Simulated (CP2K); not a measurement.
# AM1 run of C2H6OSn (SMILES C1[CH2][SnH2][O]1)

Aim: the vertical singlet–triplet gap of C2H6OSn at AM1, from 2 runs. 

Program for the calculation: CP2K 2026.2.

## Step 1: Starting point

The species is C2H6OSn (10 atoms), meant as a singlet with charge 0. SMILES: `C1[CH2][SnH2][O]1`. The shape comes from GFN2-xTB, which is rough for such elements, and wasn't checked as a minimum.

Bond lengths: C1–C2 1.531 Å, C2–Sn3 2.197 Å, C1–O4 1.412 Å, Sn3–O4 2.046 Å, C1–H5 1.093 Å, C1–H6 1.092 Å, C2–H7 1.087 Å, C2–H8 1.087 Å, Sn3–H9 1.720 Å, Sn3–H10 1.717 Å. Some angles: C1–C2–Sn3 87.4°, C2–C1–O4 107.6°, C2–Sn3–O4 68.0°, C1–O4–Sn3 96.9°, C1–C2–H7 114.3°, C1–C2–H8 114.1°, Sn3–C2–H7 114.9°, Sn3–C2–H8 114.2°, C2–C1–H5 111.3°, C2–C1–H6 111.2°.

## Step 2: Energy and gradient at AM1

qs.inp reads:

```
&FORCE_EVAL
   METHOD QS
   &DFT
      CHARGE 0
      MULTIPLICITY 1
      &QS
         METHOD AM1
         EPS_DEFAULT 1.0E-10
         &SE
            &COULOMB
               CUTOFF [angstrom] 50
               RC_RANGE [angstrom] 0
            &END COULOMB
            &EXCHANGE
               CUTOFF [angstrom] 50
               RC_RANGE [angstrom] 0
            &END EXCHANGE
         &END SE
      &END QS
      &POISSON
         PERIODIC NONE
         POISSON_SOLVER ANALYTIC
      &END POISSON
      &SCF
         SCF_GUESS ATOMIC
         EPS_SCF 1.0E-06
         MAX_SCF 150
         ADDED_MOS 4
         &DIAGONALIZATION
            ALGORITHM STANDARD
         &END DIAGONALIZATION
         &MIXING
            METHOD DIRECT_P_MIXING
            ALPHA 0.4
         &END MIXING
      &END SCF
      # extra output
      &PRINT
         &MOMENTS
            PERIODIC F
            REFERENCE COM
            MAX_MOMENT 1
         &END MOMENTS
         &MO ON
            ENERGIES T
            OCCUPATION_NUMBERS T
            NDIGITS 6
            &EACH
               QS_SCF 0
            &END EACH
            ADD_LAST NUMERIC
         &END MO
         &HIRSHFELD OFF
         &END HIRSHFELD
      &END PRINT
   &END DFT
   &SUBSYS
      # vacuum box
      &CELL
         ABC [angstrom] 16.6 14.7 16
         PERIODIC NONE
      &END CELL
      &COORD
         SCALED T
         C    0.41751777   0.54640918   0.44097250
         C    0.43171355   0.44422891   0.45224562
         Sn   0.54349127   0.47945544   0.51825375
         O    0.48323946   0.59251259   0.47758000
         H    0.41386476   0.56465068   0.37488812
         H    0.36187440   0.56799354   0.47156688
         H    0.38659548   0.41024660   0.49030938
         H    0.44089066   0.40748741   0.39405938
         H    0.55448524   0.48093027   0.62511188
         H    0.63812560   0.47427857   0.47512500
      &END COORD
   &END SUBSYS
   # extra output
   &PRINT
      &FORCES ON
      &END FORCES
   &END PRINT
&END FORCE_EVAL

&GLOBAL
   PROJECT qs
   RUN_TYPE ENERGY_FORCE
   PRINT_LEVEL MEDIUM
&END GLOBAL
```

The run is started by

```sh
OMP_NUM_THREADS=1 cp2k.psmp -i qs.inp > qs.out 2>&1
```

Standard output:

```text
CP2K| version string:                                       CP2K version 2026.2
 CP2K| Input file name                                                    qs.inp

 GLOBAL| Basis set file name                                           BASIS_SET
 GLOBAL| Potential file name                                           POTENTIAL
 GLOBAL| Coordinate file name                                      __STD_INPUT__
 GLOBAL| Method name                                                        CP2K
 GLOBAL| Project name                                                         qs
 GLOBAL| Run type                                                   ENERGY_FORCE
 GLOBAL| FFT library                                                       FFTW3
 GLOBAL| Diagonalization library                                       ScaLAPACK
 GLOBAL| Global print level                                               MEDIUM
 GLOBAL| Total number of message passing processes                             1
 GLOBAL| Number of threads for this process                                    1
 GLOBAL| CPU model name                          AMD EPYC 9R45 96-Core Processor

 CELL| Volume [angstrom^3]:                                          3904.320000
 CELL| Vector a [angstrom]:      16.600     0.000     0.000   |a| =    16.600000
 CELL| Vector b [angstrom]:       0.000    14.700     0.000   |b| =    14.700000
 CELL| Vector c [angstrom]:       0.000     0.000    16.000   |c| =    16.000000
 CELL| Angle (b,c), alpha [degree]:                                    90.000000
 CELL| Angle (a,c), beta  [degree]:                                    90.000000
 CELL| Angle (a,b), gamma [degree]:                                    90.000000
 CELL| Numerically orthorhombic:                                             YES
 CELL| Periodicity                                                          NONE

 GENERATE|  Preliminary Number of Bonds generated:                             0
 GENERATE|  Achieved consistency in connectivity generation.

                                   2008 - 2015

 SEMIEMPIRICAL|                             Coulomb Integral cutoff/taper values
 SEMIEMPIRICAL| Cutoff [a.u.]                                             94.486
 SEMIEMPIRICAL| Taper  [a.u.]                                             94.486
 SEMIEMPIRICAL| Range  [a.u.]                                              0.000

 SEMIEMPIRICAL|                            Exchange Integral cutoff/taper values
 SEMIEMPIRICAL| Cutoff [a.u.]                                             94.486
 SEMIEMPIRICAL| Taper  [a.u.]                                             94.486
 SEMIEMPIRICAL| Range  [a.u.]                                              0.000

 ATOMIC KIND INFORMATION

  1. Atomic kind: C                                     Number of atoms:       2

     Orbital Basis Set                                             Carbon_STO-6G

       Number of orbital shell sets:                                           2
       Number of orbital shells:                                               2
       Number of primitive Cartesian functions:                               12
       Number of Cartesian basis functions:                                    4
       Number of spherical basis functions:                                    4
       Norm type:                                                              2

     AE Potential information for                                         Carbon
       Gaussian exponent of the core charge distribution:               3.373250
       Electronic configuration (s p d ...):                       2   2   0   0

  2. Atomic kind: Sn                                    Number of atoms:       1

     Orbital Basis Set                                                Tin_STO-6G

       Number of orbital shell sets:                                           2
       Number of orbital shells:                                               2
       Number of primitive Cartesian functions:                               12
       Number of Cartesian basis functions:                                    4
       Number of spherical basis functions:                                    4
       Norm type:                                                              2

     AE Potential information for                                            Tin
       Gaussian exponent of the core charge distribution:               1.005986
       Electronic configuration (s p d ...):                       2   2   0   0

  3. Atomic kind: O                                     Number of atoms:       1

     Orbital Basis Set                                             Oxygen_STO-6G

       Number of orbital shell sets:                                           2
       Number of orbital shells:                                               2
       Number of primitive Cartesian functions:                               12
       Number of Cartesian basis functions:                                    4
       Number of spherical basis functions:                                    4
       Norm type:                                                              2

     AE Potential information for                                         Oxygen
       Gaussian exponent of the core charge distribution:               3.753049
       Electronic configuration (s p d ...):                       2   4   0   0

  4. Atomic kind: H                                     Number of atoms:       6

     Orbital Basis Set                                           Hydrogen_STO-6G

       Number of orbital shell sets:                                           1
       Number of orbital shells:                                               1
       Number of primitive Cartesian functions:                                6
       Number of Cartesian basis functions:                                    1
       Number of spherical basis functions:                                    1
       Norm type:                                                              2

     AE Potential information for                                       Hydrogen
       Gaussian exponent of the core charge distribution:              12.500000
       Electronic configuration (s p d ...):                       1   0   0   0

 MOLECULE KIND INFORMATION

 All atoms are their own molecule, skipping detailed information

 TOTAL NUMBERS AND MAXIMUM NUMBERS

  Total number of            - Atomic kinds:                                   4
                             - Atoms:                                         10
                             - Shell sets:                                    14
                             - Shells:                                        14
                             - Primitive Cartesian functions:                 84
                             - Cartesian basis functions:                     22
                             - Spherical basis functions:                     22

  Maximum angular momentum of the orbital basis functions:                     1

 MODULE QUICKSTEP: ATOMIC COORDINATES IN ANGSTROM

   Atom Kind Element         X             Y             Z       Z(eff)     Mass
      1    1 C     6      6.930795      8.032215      7.055560   4.0000  12.0107
      2    1 C     6      7.166445      6.530165      7.235930   4.0000  12.0107
      3    2 Sn   50      9.021955      7.047995      8.292060   4.0000 118.7100
      4    3 O     8      8.021775      8.709935      7.641280   6.0000  15.9994
      5    4 H     1      6.870155      8.300365      5.998210   1.0000   1.0079
      6    4 H     1      6.007115      8.349505      7.545070   1.0000   1.0079
      7    4 H     1      6.417485      6.030625      7.844950   1.0000   1.0079
      8    4 H     1      7.318785      5.990065      6.304950   1.0000   1.0079
      9    4 H     1      9.204455      7.069675     10.001790   1.0000   1.0079
     10    4 H     1     10.592885      6.971895      7.602000   1.0000   1.0079

 SCF PARAMETERS         Density guess:                                    ATOMIC
                        --------------------------------------------------------
                        max_scf:                                             150
                        max_scf_history:                                       0
                        max_diis:                                              4
                        --------------------------------------------------------
                        eps_scf:                                        1.00E-06
                        eps_scf_history:                                0.00E+00
                        eps_diis:                                       1.00E-01
                        eps_eigval:                                     1.00E-05
                        --------------------------------------------------------
                        level_shift [a.u.]:                             0.000000
                        added MOs                                         4    0
                        --------------------------------------------------------
                        Mixing method:                           DIRECT_P_MIXING
                        --------------------------------------------------------
                        No outer SCF

 PW_GRID| Information for grid number                                          1
 PW_GRID| Cutoff [a.u.]                                                      1.0
 PW_GRID| spherical cutoff:                                                   NO
 PW_GRID|   Bounds   1             -7       7                Points:          15
 PW_GRID|   Bounds   2             -7       7                Points:          15
 PW_GRID|   Bounds   3             -7       7                Points:          15
 PW_GRID| Volume element (a.u.^3)   7.807         Volume (a.u.^3)     26347.6577
 PW_GRID| Grid span                                                    FULLSPACE

 POISSON| Solver                                                        ANALYTIC
 POISSON| Periodicity                                                       NONE

 Extrapolation method: initial_guess

 Number of electrons:                                                         24
 Number of occupied orbitals:                                                 12
 Number of molecular orbitals:                                                16

 Number of orbital functions:                                                 22
 Number of independent orbital functions:                                     22

 SCF WAVEFUNCTION OPTIMIZATION

  Step     Update method      Time    Convergence         Total energy    Change
  ------------------------------------------------------------------------------
     1 P_Mix/Diag. 0.40E+00    0.0     0.78652750       -21.2730154046 -2.13E+01
     2 P_Mix/Diag. 0.40E+00    0.0     0.47617551       -23.2096889011 -1.94E+00
     3 P_Mix/Diag. 0.40E+00    0.0     0.29068813       -24.6419232292 -1.43E+00
     4 P_Mix/Diag. 0.40E+00    0.0     0.17744230       -25.6039715274 -9.62E-01
     5 P_Mix/Diag. 0.40E+00    0.0     0.10856285       -26.2201347894 -6.16E-01
     6 P_Mix/Diag. 0.40E+00    0.0     0.06934500       -26.6046965666 -3.85E-01
     7 DIIS/Diag.  0.52E-02    0.0     0.07959145       -26.8411952286 -2.36E-01
     8 DIIS/Diag.  0.87E-03    0.0     0.00312230       -27.2060741572 -3.65E-01
     9 DIIS/Diag.  0.13E-02    0.0     0.00286362       -27.2060457274  2.84E-05
    10 DIIS/Diag.  0.17E-02    0.0     0.00443036       -27.2060460171 -2.90E-07
    11 DIIS/Diag.  0.50E-03    0.0     0.00161306       -27.2060816361 -3.56E-05
    12 DIIS/Diag.  0.63E-04    0.0     0.00012271       -27.2060835553 -1.92E-06
    13 DIIS/Diag.  0.21E-04    0.0     0.00012176       -27.2060836149 -5.97E-08
    14 DIIS/Diag.  0.29E-05    0.0     0.00001321       -27.2060836319 -1.69E-08
    15 DIIS/Diag.  0.12E-05    0.0     0.00000638       -27.2060836321 -2.15E-10
    16 DIIS/Diag.  0.32E-06    0.0     0.00000172       -27.2060836321 -3.67E-11
    17 DIIS/Diag.  0.93E-07    0.0     0.00000023       -27.2060836321 -2.42E-12

  *** SCF run converged in    17 steps ***

  Core-core repulsion energy [eV]:                           1468.01748567166692
  Core Hamiltonian energy [eV]:                             -1170.73649344354362
  Two-electron integral energy [eV]:                        -2075.19235435117889
  Electronic energy [eV]:                                   -2208.33267061913330

  Total energy [eV]:                                         -740.31518494746615

  Atomic reference energy [eV]:                               740.88915521090132
  Heat of formation [kcal/mol]:                                13.23606976272535

 MO| EIGENVALUES AND OCCUPATION NUMBERS
 MO|
 MO|  Index      Eigenvalue [a.u.]        Eigenvalue [eV]             Occupation
 MO|      1              -1.359282             -36.987954               2.000000
 MO|      2              -1.099585             -29.921243               2.000000
 MO|      3              -0.837147             -22.779923               2.000000
 MO|      4              -0.591714             -16.101367               2.000000
 MO|      5              -0.585364             -15.928568               2.000000
 MO|      6              -0.558355             -15.193615               2.000000
 MO|      7              -0.517837             -14.091052               2.000000
 MO|      8              -0.476675             -12.970994               2.000000
 MO|      9              -0.438179             -11.923467               2.000000
 MO|     10              -0.401994             -10.938804               2.000000
 MO|     11              -0.379456             -10.325533               2.000000
 MO|     12              -0.364677              -9.923364               2.000000
 MO|     13              -0.031139              -0.847324               0.000000
 MO|     14               0.019469               0.529783               0.000000
 MO|     15               0.062415               1.698409               0.000000
 MO|     16               0.075293               2.048832               0.000000
 MO| Sum:                                                              24.000000
 MO| E(Fermi):           -0.364677 a.u.         -9.923364 eV
 MO| Band gap:            0.333538 a.u.          9.076040 eV

 POPULATION ANALYSIS

  # Atom   Element   Kind        Atomic population                    Net charge
       1      C         1                 3.984693                      0.015307
       2      C         1                 4.412620                     -0.412620
       3      Sn        2                 3.101907                      0.898093
       4      O         3                 6.527505                     -0.527505
       5      H         4                 0.926180                      0.073820
       6      H         4                 0.927690                      0.072310
       7      H         4                 0.905388                      0.094612
       8      H         4                 0.905542                      0.094458
       9      H         4                 1.154078                     -0.154078
      10      H         4                 1.154396                     -0.154396
 # Total charge                          24.000000                      0.000000

 SE_DIPOLE| Dipole type                                             non-periodic
 SE_DIPOLE| Moment [a.u.]          -0.21711956       1.24790792      -0.18310218
 SE_DIPOLE| Moment [Debye]         -0.55186281       3.17186525      -0.46539927
 SE_DIPOLE| Derivative [a.u.]       0.00000000       0.00000000       0.00000000

 ENERGY| Total FORCE_EVAL ( QS ) energy [hartree]            -27.206083632130280

 FORCES| Atomic forces [hartree/bohr]
 FORCES|   Atom     x               y               z               |f|
 FORCES|      1  2.49968905E-02 -1.18741076E-02  1.43383576E-02   3.11677312E-02
 FORCES|      2  2.16739168E-02  8.77959562E-03  1.23368972E-02   2.64393457E-02
 FORCES|      3  2.47212323E-02 -1.90540722E-02  1.54179250E-02   3.48124892E-02
 FORCES|      4 -1.83138051E-02  2.67293415E-02 -1.15408940E-02   3.43954268E-02
 FORCES|      5 -2.89936836E-05  5.42866947E-03 -2.12037521E-02   2.18876768E-02
 FORCES|      6 -1.79537197E-02  6.51002176E-03  1.08321007E-02   2.19556562E-02
 FORCES|      7 -9.34488425E-03 -5.01837781E-03  7.22511661E-03   1.28340675E-02
 FORCES|      8  1.52932795E-03 -5.69505012E-03 -1.15015564E-02   1.29251011E-02
 FORCES|      9 -5.11967270E-03 -3.49839816E-03 -2.29399895E-02   2.37632691E-02
 FORCES|     10 -2.21602921E-02 -2.30762241E-03  7.03579488E-03   2.33646330E-02
 FORCES| Sum    -1.80411242E-16  4.99600361E-16  2.08166817E-16
 FORCES| Total atomic force                                       5.70510439E-16

 MEMORY| Estimated peak process memory [MiB]                                 187

 -------------------------------------------------------------------------------
 ----                             MULTIGRID INFO                            ----
 -------------------------------------------------------------------------------
 total grid count     :          1806              cutoff [a.u.]            1.00

 -------------------------------------------------------------------------------
 -                                                                             -
 -                                T I M I N G                                  -
 -                                                                             -
 -------------------------------------------------------------------------------
 SUBROUTINE                       CALLS  ASD         SELF TIME        TOTAL TIME
                                MAXIMUM       AVERAGE  MAXIMUM  AVERAGE  MAXIMUM
 CP2K                                 1  1.0    0.003    0.003    0.033    0.033
 qs_forces                            1  2.0    0.000    0.000    0.025    0.025
 qs_energies                          1  3.0    0.000    0.000    0.023    0.023
 scf_env_do_scf                       1  4.0    0.000    0.000    0.022    0.022
 scf_env_do_scf_inner_loop           17  5.0    0.001    0.001    0.022    0.022
 qs_scf_new_mos                      17  6.0    0.000    0.000    0.016    0.016
 calculate_dm_sparse                 17  7.0    0.000    0.000    0.009    0.009
 cp_dbcsr_plus_fm_fm_t               17  8.0    0.000    0.000    0.009    0.009
 dbcsr_multiply_generic              17  9.0    0.000    0.000    0.007    0.007
 rebuild_ks_matrix                   18  6.8    0.000    0.000    0.004    0.004
 build_se_fock_matrix                18  7.8    0.000    0.000    0.004    0.004
 qs_init_subsys                       1  2.0    0.001    0.001    0.004    0.004
 qs_ks_update_qs_env                 17  6.0    0.000    0.000    0.004    0.004
 make_m2s                            34 10.0    0.000    0.000    0.004    0.004
 build_fock_matrix_coulomb           18  8.8    0.001    0.001    0.003    0.003
 -------------------------------------------------------------------------------

 -------------------------------------------------------------------------------
```

Run time: 0.86 s. Hardware: 1 thread of AMD EPYC 9R45 (Zen 5), shared host; peak memory 0.19 GiB.

[end of part 1 of 2]
